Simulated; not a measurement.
# Cs3SiPt: a trial structure relaxed, part 3 of 3

Where does this trial cell of Cs3SiPt go when cell and atoms are let free?

DFT PBE, scalar-relativistic, plane waves, PAW. The steps go on from the part before.

### 4 Relaxation on the finer mesh

The end of the coarse run is made exact in the group found at a tolerance of 0.06 Å and reduced to its primitive cell.

File input.yaml:

```yaml
crystal:
  lattice:
    - [7.7552121233, 0.0, 0.0]
    - [-3.8776060616, 6.7162107105, 0.0]
    - [0.0, 0.0, 4.5979897614]
  atoms:
    - { symbol: Cs, position: [0.5, 0.0, 0.5] }
    - { symbol: Cs, position: [0.0, 0.5, 0.5] }
    - { symbol: Cs, position: [0.5, 0.5, 0.5] }
    - { symbol: Si, position: [0.0, 0.0, 0.0] }
    - { symbol: Pt, position: [0.0, 0.0, 0.5] }
basis:
  ecutwfc: 420
kpoints:
  mp_grid: { grid: [6, 6, 8] }
hamiltonian:
  xc: pbe
scf:
  occupations: { method: gaussian, width: 0.1 }
output:
  forces: true
  stress: true
  eigenvalues: true
  write_density: true
  write_potential: true
  elf: true
  volumetric_format: npy
relax:
  adjacent_minimum: "off"
  f_tol: 0.01
  max_steps: 80
  cell: { stress_tol: 0.05 }
```

Started as:

```bash
> dft run input.yaml --threads 1 --pin off --max-ram 2560MiB --backend cpu --events-out ev --progress --plain --runs-dir out
```

The program printed (excerpt; [...] marks lines left out):

```text
Warning: RAYON_NUM_THREADS=1 ignored (pool sized by the plan → 1); use --threads N
[...]
Pseudopotentials: kind: paw
Pseudopotential: Cs, paw, valence charge 9, recommended cutoff 420 eV (normal), Cs.paw
Pseudopotential: Si, paw, valence charge 4, recommended cutoff 420 eV (normal), Si.paw
Pseudopotential: Pt, paw, valence charge 18, recommended cutoff 420 eV (normal), Pt.paw
Functional definition: PBE
[...]
Crystal: 5 atoms, lattice volume = 239.489 Å³
[...]
  cell:  # Å, volume = 239.0865 Å³
    - [7.756021857973389, -2.8870551946825042e-11, 0.0]
    - [-3.8780109289616918, 6.716911961326772, 0.0]
    - [0.0, 0.0, 4.589298499008945]
  atoms:
    - { symbol: Cs, position: [0.49999999999999994, 0.0, 0.5] }
    - { symbol: Cs, position: [-2.7755575615628914e-17, 0.5, 0.5] }
    - { symbol: Cs, position: [0.49999999999999994, 0.5, 0.5] }
    - { symbol: Si, position: [-6.12642983494749e-37, -3.813177503494646e-37, 0.0] }
    - { symbol: Pt, position: [3.8744975689674574e-37, 6.674227454217561e-38, 0.5] }
```

Run time: 53 s. Hardware: 1 thread of Arm Neoverse V2, shared host; peak memory 0.57 GiB.

The steps of the relaxation:

| step | E - E(step 1) (eV/cell) | largest force component (eV/Å) | pressure (GPa) | volume (Å³) |
| --- | --- | --- | --- | --- |
| 1 | 0.0000 | 0.0000 | -0.06 | 239.49 |
| 2 | -0.0003 | 0.0000 | -0.02 | 239.20 |
| 3 | -0.0003 | 0.0000 | 0.00 | 239.09 |
| 4 | -0.0003 | 0.0000 | 0.00 | 239.09 |

Step 1 is the start. Step 4 repeats the geometry before it on a plane-wave basis chosen anew for that cell, so its energy need not be comparable with the rows above.

|  | before | after | change |
| --- | --- | --- | --- |
| a (Å) | 7.755 | 7.756 | 0.0 % |
| b (Å) | 7.755 | 7.756 | 0.0 % |
| c (Å) | 4.598 | 4.589 | -0.2 % |
| volume (Å³/atom) | 47.90 | 47.82 | -0.2 % |
| shortest distance (Å) | 2.299 | 2.295 | -0.2 % |
| space group (0.01 Å) | P6/mmm | P6/mmm | same |

Forces and stress were held to the start's 24 operations: a distortion of lower symmetry was not tested.

Density in a lattice plane of the grid's cell (edges 7.76 and 4.59 Å, at 0.000 of the third edge), which holds Cs and Si and Pt.

Ten even steps from ' ' (0.01 e/Å³) to '@' (11.84 e/Å³):
```
                                                
                                                
                                                
::..                                          ..
##++::                                      ::++
@@%%--                                      --%%
##++::                                      ::++
::..                                          ..
                                                
                                                
                                                
                                                
```
Columns run along the first of these edges and rows up along the second, over one cell in 24 and 12 even steps from the bottom left corner. Atoms in the plane (fractional): Cs at (0.50, 0.50), Si at (1.00, 0.00), Pt at (0.00, 0.50).

ELF in the same plane.

Ten even steps from ' ' (0.01) to '@' (0.88):
```
==++##%%##++--..                  ..--++##%%##++
%%%%%%%%**==::      ::==++==::      ::==**%%%%%%
++++++++==--..  ..==%%@@@@@@%%==..  ..--==++++++
++==--------..  --%%@@@@@@@@@@%%--  ..--------==
####++==----....**@@@@++::++@@@@**....----==++##
####**====--....##@@%%..  ..%%@@##....--====**##
####++==----....**@@@@++::++@@@@**....----==++##
++==--------..  --%%@@@@@@@@@@%%--  ..--------==
++++++++==--..  ..==%%@@@@@@%%==..  ..--==++++++
%%%%%%%%**==::      ::==++==::      ::==**%%%%%%
==++##%%##++--..                  ..--++##%%##++
##==++####++--..                  ..--++####++==
```
Columns run along the first of these edges and rows up along the second, over one cell in 24 and 12 even steps from the bottom left corner. Atoms in the plane (fractional): Cs at (0.50, 0.50), Si at (1.00, 0.00), Pt at (0.00, 0.50).

Both are smooth fields of the valence electrons: close to the nuclei they are not physical.

Maxima of ELF outside the ion cores: 0.80 beside Si, off the lines to its neighbours, 0.9 Å from Si.

### 5 Variant: n_extra_bands 16

File input.yaml:

```yaml
crystal:
  lattice:
    - [7.756021858, 0.0, 0.0]
    - [-3.878010929, 6.7169119613, 0.0]
    - [0.0, 0.0, 4.589298499]
  atoms:
    - { symbol: Cs, position: [0.5, 0.0, 0.5] }
    - { symbol: Cs, position: [0.0, 0.5, 0.5] }
    - { symbol: Cs, position: [0.5, 0.5, 0.5] }
    - { symbol: Si, position: [0.0, 0.0, 0.0] }
    - { symbol: Pt, position: [0.0, 0.0, 0.5] }
basis:
  ecutwfc: 420
kpoints:
  mp_grid: { grid: [6, 6, 8] }
hamiltonian:
  xc: pbe
scf:
  occupations: { method: gaussian, width: 0.1 }
  n_extra_bands: 16
output:
  forces: true
  eigenvalues: true
  stress: true
```

Started as:

```bash
> dft run input.yaml --threads 1 --pin off --max-ram 2560MiB --backend cpu --events-out ev --progress --plain --runs-dir out
```

The program printed (excerpt; [...] marks lines left out):

```text
Warning: RAYON_NUM_THREADS=1 ignored (pool sized by the plan → 1); use --threads N
scf.n_extra_bands = 16 over 25 filled bands (N_el = 49.0): the run solves 41 bands
[...]
[... 4 set-up lines as earlier in the session ...]
[...]
  atom   2  Cs    -0.00000000     0.00000000     0.00000000
  atom   3  Cs     0.00000000     0.00000000     0.00000000
  atom   4  Si     0.00000000    -0.00000000     0.00000000
  atom   5  Pt     0.00000000     0.00000000     0.00000000
[...]
--- Stress (GPa, compression-positive) ---
        0.001803       0.000000       0.000000
        0.000000       0.001803       0.000000
        0.000000       0.000000       0.000430
  P = ⅓ Tr σ = 0.0013 GPa (0.013 kbar)
--- Band table (eV; the first three rows and the last of 35) ---
[...]
```

It took 16 s on 1 thread of Arm Neoverse V2, shared host; peak memory 0.62 GiB.

```tsv
run	ending	energy change	pressure (GPa)	gap (eV)	force (eV/Å)	cycles	time
step 4	converged	0	0.0	0.00	0.00	-	53 s
variant	converged	0.0 meV/atom	0.0	0.00	0.00	9	16 s
```

The changed band count doesn't alter the result here (within 0.5 meV/atom).

### 6 Results

The summary covers parts 1 to 3. Changes of volume or cell count from the first structure of part 1.

```
                              quantity                                                                       value
symmetry at the end (tolerance 0.05 Å)                                                space group P6/mmm (No. 191)
                     conventional cell  a = 7.756 Å, b = 7.756 Å, c = 4.589 Å, α = 90.00°, β = 90.00°, γ = 120.00°
                                volume                                                               47.82 Å³/atom
              energy over the elements                                                               +0.02 eV/atom
                       gap on the mesh                                                                none (metal)
```

**Reading.** The space group P6/mmm (No. 191) is kept, and the volume per atom grows by 85.2 % from the first guess. The formation energy of this structure is too near zero to say whether it is bound against the elements. No finished test with a distortion of lower symmetry is shown, so the end may be a saddle point. The runs treat Pt without spin-orbit coupling.
